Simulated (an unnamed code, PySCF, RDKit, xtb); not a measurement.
# Solving CH6B2O2, step by step, part 2 of 2

Task: start from the formula CH6B2O2, draw up candidate structures, narrow them down in stages, and characterise the one that lies lowest at 400 K.

xtb, the unnamed code and PySCF; isolated molecules.

### Step 12. Free energies and the winner

Energies in kcal/mol from c287a; G adds the thermal terms to the CCSD(T)/def2-SVP + MP2/def2-TZVPP - MP2/def2-SVP energy. The columns left of the relaxed level are at the tight-binding geometries.

```tsv
label	SMILES	spin	GFN2-xTB	HF/STO-3G	r2SCAN-D4/def2-SVP	PBE-D3(BJ)/def2-SVP	HF/def2-SVP	MP2/def2-SVP	CCSD(T)/def2-SVP + MP2/def2-TZVPP - MP2/def2-SVP	G	share at equilibrium	T1
c287a	CBOBO	singlet	0.0	0.0	0.0	0.0	0.0	0.0	0.0	0.0	80.8 %	0.014
c066a	BOB(C)O	singlet	2.3	0.8	1.0	1.8	2.1	1.8	1.9	1.3	15.2 %	0.014
c287b	CBOBO	singlet	2.6	0.7	-0.3	1.3	3.5	3.6	4.1	2.4	4.0 %	0.014
```

Lowest found: c287a, `CBOBO`, a singlet of point group Cs. Bond lengths: C1–B2 1.566 Å, B2–O4 1.377 Å, B3–O4 1.389 Å, B3–O5 1.357 Å, C1–H6 1.112 Å, C1–H7 1.112 Å, C1–H8 1.107 Å, B2–H9 1.225 Å, B3–H10 1.214 Å, O5–H11 0.978 Å. Some angles: C1–B2–O4 120.2°, B2–O4–B3 126.3°, O4–B3–O5 118.9°, C1–B2–H9 121.5°, O4–B2–H9 118.3°, B2–C1–H6 109.7°, B2–C1–H7 109.6°, B2–C1–H8 114.4°, O4–B3–H10 122.5°, O5–B3–H10 118.6°.

```xyz
11

C    -0.8944   -1.0243   -1.0712
B    -1.9908   -0.6956   -0.0027
B    -3.2343    1.0481    1.2228
O    -2.2924    0.6137    0.2989
O    -3.4145    2.3811    1.3988
H    -1.3322   -1.6574   -1.8742
H    -0.1047   -1.6593   -0.6119
H    -0.4209   -0.1345   -1.5298
H    -2.5988   -1.5820    0.5841
H    -3.9047    0.2792    1.8811
H    -2.8204    2.8934    0.8148
```

### Step 13. Density, orbitals and dipole (PBE0/def2-TZVPD)

Contents of input.yaml:

```yaml
crystal:
  periodic: [false, false, false]
  atoms:
    - {symbol: C, position_ang: [-0.894394, -1.024315, -1.071158]}
    - {symbol: B, position_ang: [-1.990847, -0.695555, -0.002739]}
    - {symbol: B, position_ang: [-3.234279, 1.048092, 1.222759]}
    - {symbol: O, position_ang: [-2.292401, 0.613738, 0.298862]}
    - {symbol: O, position_ang: [-3.414472, 2.381149, 1.398778]}
    - {symbol: H, position_ang: [-1.332240, -1.657408, -1.874230]}
    - {symbol: H, position_ang: [-0.104744, -1.659310, -0.611949]}
    - {symbol: H, position_ang: [-0.420914, -0.134523, -1.529758]}
    - {symbol: H, position_ang: [-2.598754, -1.582049, 0.584135]}
    - {symbol: H, position_ang: [-3.904717, 0.279222, 1.881132]}
    - {symbol: H, position_ang: [-2.820375, 2.893395, 0.814844]}
basis:
  gaussian:
    orbitals: def2-TZVPD
hamiltonian:
  xc: {name: PBE0}
output: {forces: true, orbitals: {seedname: orbitals}}
```

Command:

```sh
$ dft run input.yaml --threads 2 --pin off --max-ram 4350MiB --events-out events.jsonl --progress --plain --runs-dir runs
```

Output, shortened:

```text
Warning: RAYON_NUM_THREADS=2 ignored (pool sized by the plan → 2); use --threads N
Functional definition: PBE0
  name "PBE0"
[...]
1178 factors; their error is unknown
[...]
mean field -6580.29608860 eV, -241.8214209712 hartree, gradient 1.3e-5 eV, S^2 0.000000; 0 other end points of the search recorded, 0 dependent functions left out
[...]
reference -6580.29613555 eV, -241.8214226966 hartree; 19, 19 occupied and 226, 226 virtual orbitals, 1178 factors
[...]
Atom 6 at    -0.104744    -1.659310    -0.611949 Å, force    -0.344299     0.305967    -0.211111 eV/Å
Atom 7 at    -0.420914    -0.134523    -1.529758 Å, force    -0.226870    -0.428229     0.219134 eV/Å
Atom 8 at    -2.598754    -1.582049     0.584135 Å, force     0.223184     0.342172    -0.215985 eV/Å
Atom 9 at    -3.904717     0.279222     1.881132 Å, force     0.275340     0.261987    -0.270196 eV/Å
Atom 10 at    -2.820375     2.893395     0.814844 Å, force    -0.434790    -0.318908     0.428198 eV/Å
Dipole moment:     0.217511     0.004520    -0.213514 e Å
```

Run time: 6.9 s. Hardware: 2 threads of Arm Neoverse V2, shared host; peak memory 0.6 GiB.

### Step 14. Frequencies after a tight-binding relaxation (GFN2-xTB)

Contents of start.xyz:

```xyz
11
c287a
C     -0.894394    -1.024315    -1.071158
B     -1.990847    -0.695555    -0.002739
B     -3.234279     1.048092     1.222759
O     -2.292401     0.613738     0.298862
O     -3.414472     2.381149     1.398778
H     -1.332240    -1.657408    -1.874230
H     -0.104744    -1.659310    -0.611949
H     -0.420914    -0.134523    -1.529758
H     -2.598754    -1.582049     0.584135
H     -3.904717     0.279222     1.881132
H     -2.820375     2.893395     0.814844
```

Command:

```sh
$ xtb start.xyz --gfn 2 --ohess tight
```

Output, shortened:

```text
[...]
         ::                     SUMMARY                     ::
         :::::::::::::::::::::::::::::::::::::::::::::::::::::
         :: total energy             -15.925267350008 Eh    ::
         :: gradient norm              0.000384407257 Eh/a0 ::
         :: HOMO-LUMO gap              4.547587135555 eV    ::
         ::.................................................::
         :: SCC energy               -16.071549237290 Eh    ::
         :: -> isotropic ES            0.087960595765 Eh    ::
         :: -> anisotropic ES          0.005144071952 Eh    ::
         :: -> anisotropic XC          0.000343042403 Eh    ::
         :: -> dispersion             -0.004351601184 Eh    ::
         :: repulsion energy           0.146281887282 Eh    ::
         :: add. restraining           0.000000000000 Eh    ::
         :: total charge              -0.000000000000 e     ::
         :::::::::::::::::::::::::::::::::::::::::::::::::::::
[...]
          | TOTAL ENERGY              -15.925267350012 Eh   |
          | TOTAL ENTHALPY            -15.838583127017 Eh   |
          | TOTAL FREE ENERGY         -15.875351166060 Eh   |
          | GRADIENT NORM               0.000384390775 Eh/α |
[...]
```

### Step 15. Electronic excitations (TD-PBE0/def2-SVPD)

An in-house driver calls PySCF's response routines at TD-PBE0/def2-SVPD; it has no typed input.

Output:

```text
coarse grid: 9152 points
cycle   1  E = -241.3920393009  dE =  3.589e-01  |g| = 7.968e-01  |ddm| = 4.309e+00
cycle   2  E = -241.2406756994  dE =  1.514e-01  |g| = 1.198e+00  |ddm| = 1.896e+00
cycle   3  E = -241.5153736117  dE = -2.747e-01  |g| = 8.508e-02  |ddm| = 1.119e+00
cycle   4  E = -241.5168368428  dE = -1.463e-03  |g| = 3.235e-02  |ddm| = 1.343e-01
cycle   5  E = -241.5170853434  dE = -2.485e-04  |g| = 8.336e-03  |ddm| = 4.283e-02
cycle   6  E = -241.5170975151  dE = -1.217e-05  |g| = 3.532e-03  |ddm| = 9.301e-03
cycle   7  E = -241.5170999088  dE = -2.394e-06  |g| = 5.426e-04  |ddm| = 3.640e-03
final grid: 88272 points
cycle   8  E = -241.5616610379  dE = -2.618e-05  |g| = 7.246e-03  |ddm| = 7.513e-02
cycle   9  E = -241.5616518098  dE =  9.228e-06  |g| = 1.005e-02  |ddm| = 1.663e-02
cycle  10  E = -241.5616722897  dE = -2.048e-05  |g| = 8.032e-04  |ddm| = 9.265e-03
cycle  11  E = -241.5616724339  dE = -1.442e-07  |g| = 1.253e-04  |ddm| = 1.041e-03
cycle  12  E = -241.5616724371  dE = -3.157e-09  |g| = 4.870e-05  |ddm| = 2.206e-04
cycle  13  E = -241.5616724375  dE = -4.521e-10  |g| = 1.898e-05  |ddm| = 6.623e-05
converged SCF energy = -241.5616724375

Static polarisability (au): isotropic 50.562, principal 39.018 50.366 62.303

Singlet excitations
state   eV       nm        f      main configurations
  1   6.2101    199.6   0.00046   H->L 0.98
  2   7.5894    163.4   0.01291   H->L+2 0.89
  3   7.8887    157.2   0.01781   H->L+1 0.95
  4   7.9594    155.8   0.00120   H-1->L 0.82
  5   8.3933    147.7   0.06573   H->L+3 0.96
  6   8.4216    147.2   0.32923   H-2->L 0.89
  7   8.4262    147.1   0.02725   H-3->L 0.90
  8   8.8631    139.9   0.00820   H-2->L+1 0.80

Triplet excitations (Tamm-Dancoff, eV): 5.6901 7.1455 7.4466
```

The roots found:

```tsv
excited state	energy (eV)	strength
1	6.210	0.0005
2	7.589	0.0129
3	7.889	0.0178
4	7.959	0.0012
5	8.393	0.0657
6	8.422	0.3292
7	8.426	0.0272
8	8.863	0.0082
```

### Step 16. NMR shieldings (GIAO PBE0/pcSseg-1)

An in-house driver calls PySCF's response routines at GIAO PBE0/pcSseg-1; it has no typed input.

Output:

```text
coarse grid: 9152 points
cycle   1  E = -241.5260160344  dE =  3.959e-01  |g| = 8.369e-01  |ddm| = 2.672e+00
cycle   2  E = -241.3775240960  dE =  1.485e-01  |g| = 1.235e+00  |ddm| = 1.290e+00
cycle   3  E = -241.6540376753  dE = -2.765e-01  |g| = 8.993e-02  |ddm| = 8.367e-01
cycle   4  E = -241.6555977295  dE = -1.560e-03  |g| = 3.433e-02  |ddm| = 7.951e-02
cycle   5  E = -241.6558571567  dE = -2.594e-04  |g| = 9.744e-03  |ddm| = 2.690e-02
cycle   6  E = -241.6558724800  dE = -1.532e-05  |g| = 4.134e-03  |ddm| = 7.637e-03
cycle   7  E = -241.6558755941  dE = -3.114e-06  |g| = 5.581e-04  |ddm| = 2.824e-03
final grid: 88272 points
cycle   8  E = -241.7007967515  dE = -2.584e-05  |g| = 7.827e-03  |ddm| = 1.442e-02
cycle   9  E = -241.7007865503  dE =  1.020e-05  |g| = 1.089e-02  |ddm| = 1.053e-02
cycle  10  E = -241.7008089672  dE = -2.242e-05  |g| = 8.362e-04  |ddm| = 6.126e-03
cycle  11  E = -241.7008091142  dE = -1.470e-07  |g| = 1.441e-04  |ddm| = 7.141e-04
cycle  12  E = -241.7008091180  dE = -3.772e-09  |g| = 6.918e-05  |ddm| = 1.266e-04
cycle  13  E = -241.7008091188  dE = -7.789e-10  |g| = 2.285e-05  |ddm| = 4.493e-05
converged SCF energy = -241.7008091188

GIAO shielding tensors (ppm)
atom      isotropic    diamagn.    paramagn.     s11        s22        s33       span
  0 C      172.791     254.747     -81.956    150.151    176.898    191.325     41.174
  1 B       44.646     191.587    -146.941    -15.391     52.809     96.521    111.912
  2 B       71.163     194.938    -123.775     51.111     74.878     87.499     36.389
  3 O       64.925     398.241    -333.317    -75.723    -38.273    308.770    384.493
  4 O      185.008     386.422    -201.414     58.019    233.848    263.158    205.139
  5 H       30.249      28.535       1.714     27.215     27.938     35.595      8.380
  6 H       30.254      31.936      -1.681     27.221     27.940     35.602      8.381
  7 H       30.420      32.917      -2.497     26.729     28.972     35.560      8.831
  8 H       25.459      29.332      -3.873     24.518     24.548     27.311      2.793
  9 H       26.581      26.928      -0.347     24.405     26.398     28.942      4.537
 10 H       26.345      32.767      -6.422     21.427     23.441     34.168     12.741
```

Isotropic shieldings, averaged over atoms that the bond graph makes equivalent (absolute, not shifts):

```tsv
atoms	shielding (ppm)
C1	172.8
B2	44.6
B3	71.2
O4	64.9
O5	185.0
H6, H7, H8	30.31
H9	25.46
H10	26.58
H11	26.35
```

### Step 17. The cation at the same geometry (PBE0/def2-TZVPD)

Changes to input.yaml since step 13:

```diff
@@ -15,6 +15,5 @@
 basis:
-  gaussian:
-    orbitals: def2-TZVPD
-hamiltonian:
-  xc: {name: PBE0}
-output: {forces: true, orbitals: {seedname: orbitals}}
+  gaussian: {orbitals: def2-TZVPD}
+total_charge: 1
+magnetization: {spin_polarized: true, initial_magnetization: 1}
+hamiltonian: {xc: {name: PBE0}}
```

Command:

```sh
$ dft run input.yaml --threads 2 --pin off --max-ram 4350MiB --events-out events.jsonl --progress --plain --runs-dir runs
```

Output, shortened:

```text
Warning: RAYON_NUM_THREADS=2 ignored (pool sized by the plan → 2); use --threads N
[... 2 set-up lines as earlier in the session ...]
[...]
1178 factors; their error is unknown
[...]
mean field -6569.53984328 eV, -241.4261362465 hartree, gradient 3.4e-5 eV, S^2 0.755794; 2 other end points of the search recorded, 0 dependent functions left out
reference -6569.53988454 eV, -241.4261377629 hartree; 19, 18 occupied and 226, 227 virtual orbitals, 1178 factors
Total energy: -6569.53988454 eV, -241.4261377629 hartree
```

Wall time 13 s (2 threads of Arm Neoverse V2, shared host); peak memory 0.69 GiB.

Difference from the parent: 10.76 eV.

### Step 18. The anion at the same geometry (PBE0/def2-TZVPD)

Contents of input.yaml:

```yaml
crystal:
  periodic: [false, false, false]
  atoms:
    - symbol: C
      position_ang: [-0.894394, -1.024315, -1.071158]
    - symbol: B
      position_ang: [-1.990847, -0.695555, -0.002739]
    - symbol: B
      position_ang: [-3.234279, 1.048092, 1.222759]
    - symbol: O
      position_ang: [-2.292401, 0.613738, 0.298862]
    - symbol: O
      position_ang: [-3.414472, 2.381149, 1.398778]
    - symbol: H
      position_ang: [-1.332240, -1.657408, -1.874230]
    - symbol: H
      position_ang: [-0.104744, -1.659310, -0.611949]
    - symbol: H
      position_ang: [-0.420914, -0.134523, -1.529758]
    - symbol: H
      position_ang: [-2.598754, -1.582049, 0.584135]
    - symbol: H
      position_ang: [-3.904717, 0.279222, 1.881132]
    - symbol: H
      position_ang: [-2.820375, 2.893395, 0.814844]
basis:
  gaussian:
    orbitals: def2-TZVPD
total_charge: -1
magnetization:
  spin_polarized: true
  initial_magnetization: 1
hamiltonian:
  xc: pbe0
scf:
  lower_state_search: off
```

Command:

```sh
$ dft run input.yaml --threads 2 --pin off --max-ram 4350MiB --events-out events.jsonl --progress --plain --runs-dir runs
```

Output, shortened:

```text
Warning: RAYON_NUM_THREADS=2 ignored (pool sized by the plan → 2); use --threads N
[... 2 set-up lines as earlier in the session ...]
[...]
1178 factors; their error is unknown
[...]
a density is far from that of the atoms, so the factors are made again for it
1699 factors; integrals over basis functions are off by at most 1.0e-3 eV
mean field -6579.50587318 eV, -241.7923810900 hartree, gradient 2.6e-6 eV, S^2 0.750097; 0 other end points of the search recorded, 0 dependent functions left out
reference -6579.50591069 eV, -241.7923824686 hartree; 20, 19 occupied and 225, 226 virtual orbitals, 1699 factors
Total energy: -6579.50591069 eV, -241.7923824686 hartree
Checks for a lower state left out: stability, starts, cluster_reference, orbital_swaps, neighbouring_geometries, increment
```

Wall time 15 s (2 threads of Arm Neoverse V2, shared host); peak memory 0.71 GiB.

Parent less the species with the added electron: -0.79 eV. The extra electron isn't bound at this geometry, so the number measures the basis, not the molecule.

### Step 19. The triplet at the same geometry (PBE0/def2-TZVPD)

Contents of input.yaml:

```yaml
crystal:
  periodic: [false, false, false]
  atoms:
    - {symbol: C, position_ang: [-0.894394, -1.024315, -1.071158]}
    - {symbol: B, position_ang: [-1.990847, -0.695555, -0.002739]}
    - {symbol: B, position_ang: [-3.234279, 1.048092, 1.222759]}
    - {symbol: O, position_ang: [-2.292401, 0.613738, 0.298862]}
    - {symbol: O, position_ang: [-3.414472, 2.381149, 1.398778]}
    - {symbol: H, position_ang: [-1.332240, -1.657408, -1.874230]}
    - {symbol: H, position_ang: [-0.104744, -1.659310, -0.611949]}
    - {symbol: H, position_ang: [-0.420914, -0.134523, -1.529758]}
    - {symbol: H, position_ang: [-2.598754, -1.582049, 0.584135]}
    - {symbol: H, position_ang: [-3.904717, 0.279222, 1.881132]}
    - {symbol: H, position_ang: [-2.820375, 2.893395, 0.814844]}
basis:
  gaussian: {orbitals: def2-TZVPD}
magnetization: {spin_polarized: true, initial_magnetization: 2}
hamiltonian: {xc: pbe0}
```

Command:

```sh
$ dft run input.yaml --threads 2 --pin off --max-ram 4350MiB --events-out events.jsonl --progress --plain --runs-dir runs
```

Output, shortened:

```text
Warning: RAYON_NUM_THREADS=2 ignored (pool sized by the plan → 2); use --threads N
[... 2 set-up lines as earlier in the session ...]
[...]
1178 factors; their error is unknown
[...]
mean field -6574.59362026 eV, -241.6118591250 hartree, gradient 4.8e-5 eV, S^2 2.004920; 0 other end points of the search recorded, 0 dependent functions left out
reference -6574.59366694 eV, -241.6118608403 hartree; 20, 18 occupied and 225, 227 virtual orbitals, 1178 factors
Total energy: -6574.59366694 eV, -241.6118608403 hartree
```

Run time: 9.3 s. Hardware: 2 threads of Arm Neoverse V2, shared host; peak memory 0.69 GiB.

It lies 5.70 eV above the singlet.

### Step 20. Results

This closing draws on all 2 parts.

| quantity | value |
| --- | --- |
| lowest structure found | CBOBO, singlet, Cs |
| next finalist | BOB(C)O, singlet, 1.3 kcal/mol higher in G |
| share at equilibrium, among the finalists | 80.8 % |
| funnel | 50 starts, 42 minima at GFN2-xTB, 17 screening runs, 3 relaxed, 3 ranked |
| harmonic wavenumbers, lowest and highest (PBE-D3(BJ)/def2-SVP) | 69 and 3689 cm⁻¹ |
| rotational constants, same geometry | 0.8728, 0.07166, 0.06705 cm⁻¹ |
| dipole moment (PBE0/def2-TZVPD) | 1.46 D |
| HOMO energy (PBE0/def2-TZVPD) | -8.56 eV |
| LUMO energy (PBE0/def2-TZVPD) | -0.46 eV |
| HOMO–LUMO gap (PBE0/def2-TZVPD) | 8.10 eV |
| lowest excitation (TD-PBE0/def2-SVPD) | 6.21 eV (f = 0.000) |
| strongest of the states computed, same level | 8.42 eV (f = 0.329) |
| lowest triplet excitation, same level, Tamm-Dancoff | 5.69 eV |
| vertical ionisation energy | 10.76 eV |
| vertical electron affinity | -0.79 eV (unbound: the value depends on the basis) |
| vertical triplet less singlet | +5.70 eV |

What this shows: `CBOBO` comes out lowest. Its margin of 1.3 kcal/mol is inside the likely error of CCSD(T)/def2-SVP + MP2/def2-TZVPP - MP2/def2-SVP with harmonic terms (about 1.5 kcal/mol), so the order of the first two is not settled. GFN2-xTB, HF/STO-3G, r2SCAN-D4/def2-SVP, PBE-D3(BJ)/def2-SVP, HF/def2-SVP and MP2/def2-SVP already put its bonding pattern lowest among the structures in one piece. 3 minima inside the window were never screened. Lowest found is not proven lowest: the search is finite, and each finalist counts with one conformer. Patterns outside the rules of the enumeration were met only by chance.
